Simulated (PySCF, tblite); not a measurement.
# C5H16BN: geometry, infrared bands and NMR shifts

Wanted: the infrared bands and NMR shifts of C5H16BN (`CC[BH2-][NH2+]C(C)C`), by calculation.

Programs: tblite 0.8.0 and PySCF 2.14.0, with density-fitted response routines of our own. Each step states its level of theory. These are calculated values for one molecule in the gas phase, unless marked as measured. Atoms are numbered from 0 throughout.

### Step 1. The starting structure

23 atoms, charge 0, multiplicity 1; geometry from: force field or distance geometry start.

Bonds of the start (Å): C0–C1 1.54, C1–B2 1.60, B2–N3 1.56, N3–C4 1.48, C4–C5 1.54, C4–C6 1.53, C0–H7 1.12, C0–H8 1.11, C0–H9 1.11, C1–H10 1.10, C1–H11 1.12, B2–H12 1.20, B2–H13 1.19, N3–H14 1.05, N3–H15 1.03, C4–H16 1.12, C5–H17 1.11, C5–H18 1.11, C5–H19 1.10, C6–H20 1.11, C6–H21 1.11, C6–H22 1.12.

### Step 2. Geometry optimisation with GFN2-xTB

What the job is given:

```
{"job": {"kind": "relax", "xc": "GFN2-xTB", "basis": "xTB"}, "charge": 0, "multiplicity": 1}
C      3.499900     0.166900     0.273900
C      2.230100    -0.493600    -0.285300
B      0.912300     0.301400     0.154300
N     -0.361400    -0.426200    -0.371300
C     -1.601700     0.362200    -0.218500
C     -2.735500    -0.276700    -1.049700
C     -2.043800     0.489900     1.240500
H      3.470500     0.200300     1.389700
H      4.390400    -0.410700    -0.040700
H      3.580400     1.204800    -0.111600
H      2.296500    -0.538800    -1.385600
H      2.170500    -1.540800     0.113100
H      0.945300     1.407700    -0.297800
H      0.876600     0.381200     1.338100
H     -0.463500    -1.332600     0.151400
H     -0.208300    -0.648800    -1.363000
H     -1.442200     1.392700    -0.630000
H     -3.661800     0.320300    -0.961800
H     -2.934900    -1.305300    -0.684300
H     -2.443100    -0.315900    -2.114400
H     -2.160800    -0.511300     1.709500
H     -3.018000     1.022700     1.310700
H     -1.302100     1.081500     1.842900
```

Started as:

```bash
$ OMP_NUM_THREADS=1 python probes_run.py task.json out
```

This one command runs all jobs of the session in turn.

Standard output:

```text
step      E/eV     max force
  0    -626.15654    1.659
  1    -626.31541    0.832
  2    -626.38821    0.511
  3    -626.40894    0.345
  4    -626.42207    0.257
  5    -626.43091    0.167
  6    -626.43591    0.119
  7    -626.43850    0.112
  8    -626.44098    0.120
  9    -626.44339    0.121
 10    -626.44527    0.100
 11    -626.44662    0.087
 12    -626.44789    0.080
 13    -626.44939    0.113
 14    -626.45115    0.111
 15    -626.45302    0.097
 16    -626.45484    0.088
 17    -626.45642    0.082
 18    -626.45759    0.064
 19    -626.45843    0.060
 20    -626.45924    0.073
 21    -626.46029    0.094
 22    -626.46165    0.126
 23    -626.46309    0.109
 24    -626.46438    0.076
 25    -626.46556    0.090
 26    -626.46677    0.076
 27    -626.46793    0.086
 28    -626.46895    0.071
 29    -626.46990    0.098
 30    -626.47082    0.100
 31    -626.47151    0.061
 32    -626.47186    0.038
 33    -626.47206    0.038
 34    -626.47231    0.046
 35    -626.47269    0.058
 36    -626.47317    0.060
 37    -626.47357    0.036
 38    -626.47382    0.035
 39    -626.47401    0.029
 40    -626.47420    0.029
 41    -626.47435    0.025
 42    -626.47446    0.021
 43    -626.47454    0.021
 44    -626.47462    0.025
 45    -626.47471    0.024
 46    -626.47479    0.022
 47    -626.47487    0.023
 48    -626.47493    0.024
 49    -626.47500    0.023
 50    -626.47507    0.019
 51    -626.47514    0.018
 52    -626.47521    0.015
 53    -626.47525    0.015
 54    -626.47529    0.011
 55    -626.47531    0.011
 56    -626.47534    0.013
 57    -626.47538    0.022
 58    -626.47543    0.026
 59    -626.47547    0.019
 60    -626.47551    0.013
 61    -626.47555    0.014
 62    -626.47559    0.023
 63    -626.47564    0.025
 64    -626.47568    0.020
 65    -626.47572    0.013
 66    -626.47575    0.011
 67    -626.47577    0.009
```

The steps of the relaxation: (not every step is listed)

```
step  energy from step 0 (eV)  largest force (eV/Å)
   0                   0.0000                1.6594
   1                  -0.1589                0.8316
   2                  -0.2317                0.5110
   3                  -0.2524                0.3453
   4                  -0.2655                0.2568
   5                  -0.2744                0.1665
   6                  -0.2794                0.1189
   7                  -0.2820                0.1118
   8                  -0.2844                0.1196
  13                  -0.2929                0.1128
  18                  -0.3011                0.0643
  23                  -0.3066                0.1094
  28                  -0.3124                0.0712
  33                  -0.3155                0.0383
  38                  -0.3173                0.0353
  43                  -0.3180                0.0208
  48                  -0.3184                0.0242
  53                  -0.3187                0.0152
  58                  -0.3189                0.0262
  62                  -0.3191                0.0226
  63                  -0.3191                0.0252
  64                  -0.3191                0.0196
  65                  -0.3192                0.0132
  66                  -0.3192                0.0110
  67                  -0.3192                0.0091
```

Close pairs (by a distance rule), those that changed most:

```
  bond  before (Å)  after (Å)  change (Å)
 B2–N3       1.558      1.652      +0.094
C6–H22       1.124      1.085      -0.039
N3–H14       1.051      1.017      -0.035
 C1–B2       1.601      1.632      +0.031
 C0–H7       1.117      1.088      -0.029
C4–H16       1.121      1.094      -0.027
C6–H21       1.113      1.086      -0.026
C1–H11       1.122      1.097      -0.025
```

The next job starts from the end point, and lists it.

### Step 3. Vibrational analysis with GFN2-xTB

What the job is given:

```
{"job": {"kind": "ir", "xc": "GFN2-xTB", "basis": "xTB"}, "charge": 0, "multiplicity": 1}
C      3.562798     0.073209     0.201587
C      2.205592    -0.458494    -0.254060
B      0.967602     0.472425     0.259073
N     -0.378836    -0.309588    -0.294003
C     -1.674369     0.380443    -0.218609
C     -2.708254    -0.343294    -1.078207
C     -2.125913     0.463527     1.231989
H      3.600650     0.114514     1.287955
H      4.383106    -0.555145    -0.148685
H      3.715871     1.081577    -0.176718
H      2.223681    -0.529919    -1.349052
H      2.107833    -1.486677     0.116796
H      0.944982     1.550434    -0.251870
H      0.886491     0.512600     1.447657
H     -0.426320    -1.191569     0.209579
H     -0.155956    -0.517591    -1.263794
H     -1.513996     1.391706    -0.605314
H     -3.660538     0.178470    -1.042144
H     -2.863902    -1.358377    -0.715487
H     -2.387452    -0.390535    -2.117307
H     -2.312611    -0.531749     1.631737
H     -3.040865     1.043732     1.311812
H     -1.354349     0.941339     1.827144
```

Standard output:

```text
mode    cm-1     km/mol
  1      41.6      4.43
  2      58.3      0.40
  3     111.2      7.39
  4     123.7     12.96
  5     199.9      0.35
  6     229.8      1.48
  7     234.2      0.76
  8     257.2      3.64
  9     278.1      7.72
 10     386.5      0.17
 11     394.4      5.09
 12     465.1      9.77
 13     639.9      6.69
 14     699.7     18.35
 15     710.3     30.68
 16     855.0      6.08
 17     878.9     24.09
 18     888.6      9.86
 19     947.6      2.21
 20     964.3     11.69
 21     977.6      4.20
 22     985.0      8.98
 23    1037.7      1.37
 24    1051.3     19.49
 25    1067.5     20.12
 26    1095.6      9.09
 27    1103.8     11.14
 28    1128.3    196.06
 29    1178.0     54.23
 30    1198.7    139.78
 31    1219.4      5.08
 32    1244.3     80.28
 33    1275.1      1.98
 34    1304.1     28.80
 35    1322.5      0.77
 36    1332.9      5.63
 37    1403.9     16.23
 38    1411.7      0.92
 39    1418.6      5.94
 40    1482.8      5.14
 41    1488.0      2.54
 42    1497.6      4.41
 43    1502.9      8.68
 44    1510.6     43.69
 45    1511.6      0.74
 46    1517.9      0.99
 47    1526.3      1.97
 48    2431.4    271.21
 49    2450.3    182.11
 50    2891.4    148.09
 51    2916.0     93.08
 52    2956.0     15.10
 53    2979.2    103.63
 54    3021.9      5.36
 55    3023.7     67.29
 56    3028.3     62.91
 57    3029.6     43.67
 58    3031.1     43.26
 59    3055.1      3.88
 60    3059.9     39.74
 61    3073.3      5.64
 62    3365.9      1.15
 63    3373.4      2.05
```

The strongest bands and the atoms that carry them (share of the mass-weighted mode):

```
cm⁻¹  km/mol                                  atoms
1128   196.1            H13 15 %, C4 14 %, H12 12 %
1199   139.8  H15 28 %, H16 19 %, H14 14 %, C4 11 %
1244    80.3            H12 44 %, H13 44 %, B2 11 %
2431   271.2                     H12 62 %, H13 28 %
2450   182.1                     H13 65 %, H12 31 %
2891   148.1                     H10 49 %, H11 42 %
2916    93.1                     H11 51 %, H10 44 %
2979   103.6                                H8 91 %
```

### Step 4. Nuclear shieldings: PBE0/pcSseg-1

The job, as its differences from that of step 3:

```diff
@@ -1,2 +1,2 @@
-{"job": {"kind": "ir", "xc": "GFN2-xTB", "basis": "xTB"}, "charge": 0, "multiplicity": 1}
+{"job": {"kind": "nmr", "xc": "PBE0", "basis": "pcSseg-1"}, "charge": 0, "multiplicity": 1}
 C      3.562798     0.073209     0.201587
```

Method: GIAO PBE0/pcSseg-1 NMR shielding, non-relativistic, gas phase.

Standard output:

```text
coarse grid: 17504 points
cycle   1  E = -279.2596187434  dE =  4.244e-01  |g| = 5.619e-01  |ddm| = 3.837e+00
cycle   2  E = -279.2512208873  dE =  8.398e-03  |g| = 6.118e-01  |ddm| = 1.227e+00
cycle   3  E = -279.3534136326  dE = -1.022e-01  |g| = 5.440e-02  |ddm| = 6.225e-01
cycle   4  E = -279.3539993578  dE = -5.857e-04  |g| = 2.448e-02  |ddm| = 6.970e-02
cycle   5  E = -279.3541447365  dE = -1.454e-04  |g| = 5.005e-03  |ddm| = 2.496e-02
cycle   6  E = -279.3541499944  dE = -5.258e-06  |g| = 1.852e-03  |ddm| = 5.906e-03
final grid: 164192 points
cycle   7  E = -279.3931177539  dE = -7.088e-05  |g| = 1.165e-02  |ddm| = 4.251e-02
cycle   8  E = -279.3931071015  dE =  1.065e-05  |g| = 1.349e-02  |ddm| = 2.239e-02
cycle   9  E = -279.3931527430  dE = -4.564e-05  |g| = 7.217e-04  |ddm| = 1.158e-02
cycle  10  E = -279.3931528464  dE = -1.033e-07  |g| = 2.793e-04  |ddm| = 7.094e-04
cycle  11  E = -279.3931528620  dE = -1.559e-08  |g| = 6.055e-05  |ddm| = 2.014e-04
cycle  12  E = -279.3931528627  dE = -7.878e-10  |g| = 1.882e-05  |ddm| = 6.604e-05
converged SCF energy = -279.3931528627

GIAO shielding tensors (ppm)
atom      isotropic    diamagn.    paramagn.     s11        s22        s33       span
  0 C      172.834     243.242     -70.408    164.025    167.143    187.335     23.310
  1 C      168.153     252.346     -84.193    160.047    165.671    178.739     18.692
  2 B      115.995     190.141     -74.146     97.540    113.075    137.371     39.831
  3 N      178.079     323.568    -145.488    156.249    163.549    214.441     58.192
  4 C      136.428     242.227    -105.799    118.894    127.687    162.702     43.808
  5 C      159.103     247.694     -88.591    139.672    149.987    187.651     47.979
  6 C      164.790     248.501     -83.711    150.321    158.096    185.951     35.630
  7 H       30.734      29.069       1.665     26.176     29.258     36.770     10.594
  8 H       30.483      27.101       3.382     25.520     27.986     37.944     12.423
  9 H       30.722      28.928       1.794     26.248     29.151     36.767     10.520
 10 H       31.495      34.060      -2.564     27.032     31.711     35.742      8.710
 11 H       31.491      34.285      -2.794     27.015     31.955     35.502      8.486
 12 H       29.801      33.802      -4.001     26.264     30.135     33.002      6.738
 13 H       29.537      34.106      -4.570     25.465     29.880     33.265      7.801
 14 H       29.431      36.707      -7.276     24.278     29.226     34.789     10.511
 15 H       29.046      36.673      -7.627     21.457     29.749     35.933     14.476
 16 H       28.654      32.052      -3.397     25.136     28.093     32.735      7.599
 17 H       30.359      28.270       2.088     25.868     27.816     37.392     11.524
 18 H       30.823      30.145       0.679     27.852     28.846     35.772      7.920
 19 H       30.507      29.963       0.544     26.307     28.346     36.868     10.561
 20 H       31.253      31.144       0.109     28.205     28.955     36.599      8.395
 21 H       30.586      29.359       1.228     26.429     27.819     37.512     11.083
 22 H       29.268      31.031      -1.763     23.481     29.254     35.070     11.589
```

Run time: 31 s. Hardware: 1 thread of Intel Xeon Platinum 8488C, shared host; peak memory 0.81 GiB.

Shifts follow as δ = σ(reference) − σ, with reference shieldings (ppm) from runs at the same level and on the same kind of geometry: ¹H TMS 31.72, ¹³C TMS 186.9, ¹⁵N NH3 267.7, ¹¹B BF3·OEt2 100.1. The references are single molecules in the gas phase, so shifts against H2O, NH3, PH3, H3PO4 or CFCl3 are not on the usual liquid scales and can be off by tens of ppm. Atoms listed in one row are averaged.

```
                       atoms                                     environment  σ (ppm)  δ (ppm)  δ scaled to CDCl3
                          C4                              sp3 CH bonded to N    136.4     50.5               47.4
                      C5, C6                                   methyl carbon    161.9     25.0               22.5
                          C1                             sp3 CH2 bonded to B    168.2     18.8               16.4
                          C0                                   methyl carbon    172.8     14.1               11.8
                         H16               hydrogen on an sp3 CH bonded to N    28.65     3.06               2.99
                    H14, H15  hydrogen on a donor nitrogen of a Lewis adduct    29.24     2.48                  –
                    H12, H13              hydrogen on a boron bonded to C, N    29.67     2.05                  –
H17, H18, H19, H20, H21, H22                     hydrogen on a methyl carbon    30.47     1.25               1.28
                  H7, H8, H9                     hydrogen on a methyl carbon    30.65     1.07               1.11
                    H10, H11              hydrogen on an sp3 CH2 bonded to B    31.49     0.22               0.32
                          B2                       boron bonded to C, N, 2 H    116.0    -15.9                  –
                          N3                donor nitrogen of a Lewis adduct    178.1     89.6                  –
```

The scaled column applies a straight-line fit of computed shieldings to shifts measured in CDCl3 (root-mean-square error 0.16 ppm for H, 1.9 ppm for C).

The run also stored atomic charges by several schemes (e):

```
 atoms  Mulliken    IAO  Hirshfeld  ESP fit
    C0     -0.27  -0.40      -0.12    -0.29
    C1     -0.49  -0.37      -0.15     0.14
    B2      0.10  -0.22      -0.04     0.14
    N3     -0.39  -0.27      -0.04    -0.65
    C4     -0.19   0.01       0.05     0.59
C5, C6     -0.22  -0.43      -0.12    -0.63
```

Mayer bond orders: C0–C1 1.08, C1–B2 0.91, B2–N3 0.56, N3–C4 0.90, C4–C5 1.03, C4–C6 1.04.

### Step 5. Summary of results

| quantity | value |
| --- | --- |
| strongest single infrared mode (GFN2-xTB) | 2431 cm⁻¹, 271 km/mol |
| zero-point energy (GFN2-xTB) | 131.3 kcal/mol |
| ¹³C shifts against TMS (PBE0/pcSseg-1, means over atoms taken as alike) | 50.5, 25.0, 18.8, 14.1 ppm |
| ¹H shifts against TMS (PBE0/pcSseg-1, means over atoms taken as alike) | 3.06, 2.48, 2.05, 1.25, 1.07, 0.22 ppm |
| ¹¹B shifts against BF3·OEt2 (PBE0/pcSseg-1) | -15.9 ppm |
| ¹⁵N shifts against NH3 (PBE0/pcSseg-1) | 89.6 ppm |

In words: The optimisation took 67 steps and gained 0.319 eV; among the close pairs (by a distance rule), B2–N3 changed most, from 1.558 to 1.652 Å. No mode is imaginary among the 63: a minimum at this level. The strongest single mode, at 2431 cm⁻¹, moves mainly H12. Unscaled tight-binding wavenumbers are off by several per cent, some by more. Its intensities can rank the bands wrongly. H16 (hydrogen on an sp3 CH bonded to N) lies farthest downfield among hydrogen, at 3.06 ppm; its carbon carries N, hence the downfield position. At PBE0/pcSseg-1: Shielding is most anisotropic at N3 (span 58 ppm, paramagnetic term -145 ppm).
